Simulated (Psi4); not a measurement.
# HfCl4 (hafnium tetrachloride) at DSD-PBEP86/def2-SVP (core potential, density fitting for correlation)

Aim: the vertical ionisation energy of HfCl4 (hafnium tetrachloride) at DSD-PBEP86/def2-SVP (core potential, density fitting for correlation), from 2 runs. 

The results are computed with Psi4 1.11.

1 further run of the same task is left out (set aside as unsound or not needed). Runs told in other sessions of the task aren't counted.

**1. Starting point**

HfCl4 has 5 atoms, charge 0, and is taken as a singlet. SMILES: `[Cl][Hf]([Cl])([Cl])[Cl]`. The shape is that of a PBE0-D4/def2-TZVP optimisation.

Bond lengths: Cl1–Hf2 2.318 Å, Hf2–Cl3 2.318 Å, Hf2–Cl4 2.318 Å, Hf2–Cl5 2.318 Å. Angles: Cl1–Hf2–Cl3 109.5°, Cl1–Hf2–Cl4 109.5°, Cl1–Hf2–Cl5 109.5°, Cl3–Hf2–Cl4 109.5°, Cl3–Hf2–Cl5 109.5°, Cl4–Hf2–Cl5 109.5°.

**2. The energy at DSD-PBEP86/def2-SVP (core potential, density fitting for correlation)**

Contents of job.dat:

```
memory 2200 MB

molecule {
  0 1
  Cl    -0.049920    -0.218520     2.307050
  Hf     0.000120    -0.000030     0.000030
  Cl     1.506260    -1.521760    -0.888040
  Cl    -2.112190    -0.411630    -0.860750
  Cl     0.655730     2.151940    -0.558290
  symmetry c1
}

set basis def2-SVP
set reference rks
set puream true
set e_convergence 1e-09
set d_convergence 1e-08
set scf_type pk
set dft_radial_points 99
set dft_spherical_points 590
set num_frozen_docc 20

e, wfn = energy('dsd-pbep86', return_wfn=True)
```

On the command line:

```
psi4 -i job.dat -o job.out -n 1
```

job.out:

```text
[...]
    !!!  WARNING: ECP capability is in beta. Please check occupations closely.  !!!
[...]
  Running in c1 symmetry.
[...]
  Nuclear repulsion =  428.719924123806209
[...]
  Multiplicity = 1
[...]
  Nalpha       = 40
  Nbeta        = 40
[...]
    Number of basis functions: 104
[...]
   @RKS iter   1: -1886.52462355914690   -4.47806e-01   3.70827e-03 DIIS/ADIIS
[...]
   @RKS iter  11: -1886.62142442163304   -5.68434e-12   3.42059e-09 DIIS
[...]
    Orbital Energies [Eh]
    ---------------------
    Doubly Occupied:
       1A   -103.663801     2A   -103.663766     3A   -103.663762
       4A   -103.663759     5A    -10.201464     6A    -10.201457
       7A    -10.201453     8A    -10.201449     9A     -7.771634
      10A     -7.771622    11A     -7.771618    12A     -7.771613
      13A     -7.769728    14A     -7.769728    15A     -7.769716
      16A     -7.769714    17A     -7.769711    18A     -7.769703
      19A     -7.769700    20A     -7.769699    21A     -2.864652
      22A     -1.600749    23A     -1.600746    24A     -1.600744
      25A     -1.021455    26A     -1.004729    27A     -1.004722
      28A     -1.004717    29A     -0.521968    30A     -0.497532
      31A     -0.497525    32A     -0.497520    33A     -0.480768
      34A     -0.480768    35A     -0.460612    36A     -0.460608
[...]
  @RKS Final Energy: -1886.62142442163304
   => Energetics <=
    Nuclear Repulsion Energy =            428.7199241238062086
    One-Electron Energy =               -3474.5842724078238462
    Two-Electron Energy =                1193.0350673801240191
    DFT Exchange-Correlation Energy =     -33.7921435177396177
    Empirical Dispersion Energy =           0.0000000000000000
    VV10 Nonlocal Energy =                  0.0000000000000000
    Total Energy =                      -1886.6214244216330371
[...]
 Multipole Moments:
 ------------------------------------------------------------------------------------
     Multipole            Electronic (a.u.)      Nuclear  (a.u.)        Total (a.u.)
 ------------------------------------------------------------------------------------
 L = 1.  Multiply by 2.5417464519 to convert [e a0] to [Debye]
 Dipole X            :          0.0095120           -0.0093575            0.0001545
 Dipole Y            :         -0.0023728            0.0023394           -0.0000334
 Dipole Z            :          0.0023935           -0.0023394            0.0000541
 Magnitude           :                                                    0.0001671
[...]
```

It took 12 s on 1 thread of Intel Xeon Platinum 8375C at 2.90GHz (Ice Lake), shared host; peak memory 0.97 GiB.

**3. The doublet cation, same level**

Contents of calc.dat:

```
memory 2200 MB

molecule {
  1 2
  Cl    -0.049920    -0.218520     2.307050
  Hf     0.000120    -0.000030     0.000030
  Cl     1.506260    -1.521760    -0.888040
  Cl    -2.112190    -0.411630    -0.860750
  Cl     0.655730     2.151940    -0.558290
  units angstrom
  symmetry c1
}

set basis def2-SVP
set reference uks
set puream true
set e_convergence 1e-09
set d_convergence 1e-08
set scf_type pk
set dft_radial_points 99
set dft_spherical_points 590
set num_frozen_docc 20
set maxiter 100

result, w = energy('dsd-pbep86', return_wfn=True)
print_variables()
```

On the command line:

```
psi4 calc.dat calc.out -n 1
```

calc.out:

```text
[...]
    !!!  WARNING: ECP capability is in beta. Please check occupations closely.  !!!
[...]
  Running in c1 symmetry.
[...]
  Nuclear repulsion =  428.719924123806209
[...]
  Multiplicity = 2
[...]
  Nalpha       = 40
  Nbeta        = 39
[...]
    Number of basis functions: 104
[...]
   @UKS iter   1: -1886.06751193197715    9.30530e-03   3.52173e-03 DIIS/ADIIS
[...]
   @UKS iter  59: -1886.17597064705592    2.93312e-11   3.30290e-09 DIIS
[...]
   @S^2 Observed:                7.670359792E-01
[...]
    Orbital Energies [Eh]
    ---------------------
    Alpha Occupied:
       1A   -104.011625     2A   -103.860244     3A   -103.834811
       4A   -103.834761     5A    -10.548208     6A    -10.396505
       7A    -10.371396     8A    -10.371349     9A     -8.133374
      10A     -8.113176    11A     -8.111011    12A     -7.968268
      13A     -7.965583    14A     -7.963529    15A     -7.941348
      16A     -7.941301    17A     -7.940190    18A     -7.940140
      19A     -7.939204    20A     -7.939155    21A     -3.053696
      22A     -1.797704    23A     -1.788250    24A     -1.787466
      25A     -1.355554    26A     -1.200930    27A     -1.176268
      28A     -1.169373    29A     -0.825333    30A     -0.803446
      31A     -0.767279    32A     -0.688011    33A     -0.667062
      34A     -0.661928    35A     -0.653734    36A     -0.643793
[...]
  @UKS Final Energy: -1886.17597064705592
   => Energetics <=
    Nuclear Repulsion Energy =            428.7199241238062086
    One-Electron Energy =               -3457.7693760848437705
    Two-Electron Energy =                1176.5563477961538865
    DFT Exchange-Correlation Energy =     -33.6828664821722583
    Empirical Dispersion Energy =           0.0000000000000000
    VV10 Nonlocal Energy =                  0.0000000000000000
    Total Energy =                      -1886.1759706470559195
  UHF NO Occupations:
  HONO-2 :   38  A 1.9983220
  HONO-1 :   39  A 1.9937344
[...]
 Multipole Moments:
 ------------------------------------------------------------------------------------
     Multipole            Electronic (a.u.)      Nuclear  (a.u.)        Total (a.u.)
 ------------------------------------------------------------------------------------
 L = 1.  Multiply by 2.5417464519 to convert [e a0] to [Debye]
 Dipole X            :          1.3846283           -0.0093575            1.3752709
 Dipole Y            :         -1.4233124            0.0023394           -1.4209731
 Dipole Z            :         -0.5445387           -0.0023394           -0.5468780
 Magnitude           :                                                    2.0517334
[...]
```

It took 55 s on 1 thread of Intel Xeon Platinum 8375C at 2.90GHz (Ice Lake), shared host; peak memory 0.97 GiB.

**4. What came out**

Level: DSD-PBEP86/def2-SVP (core potential, density fitting for correlation), 20 core orbitals frozen.

| quantity | value |
| --- | --- |
| singlet HfCl4: total energy | -1887.01131 Eh |
| singlet HfCl4: HOMO energy (SCF part's orbitals) | -11.91 eV |
| singlet HfCl4: LUMO energy (SCF part's orbitals) | -0.01 eV |
| singlet HfCl4: HOMO–LUMO gap (SCF part's orbitals) | 11.90 eV |
| doublet cation: total energy | -1886.56435 Eh |
| doublet cation: HOMO energy (SCF part's orbitals) (highest over α and β) | -16.32 eV |
| doublet cation: LUMO energy (SCF part's orbitals) (lowest over α and β) | -12.20 eV |
| doublet cation: ⟨S²⟩ | 0.767 |
| vertical ionisation energy (to the doublet cation) | 12.162 eV |

What this shows: Removing an electron at fixed nuclei costs 12.16 eV (1173 kJ/mol). The negative HOMO energy of the first species, 11.91 eV, lies 0.25 eV below that difference.
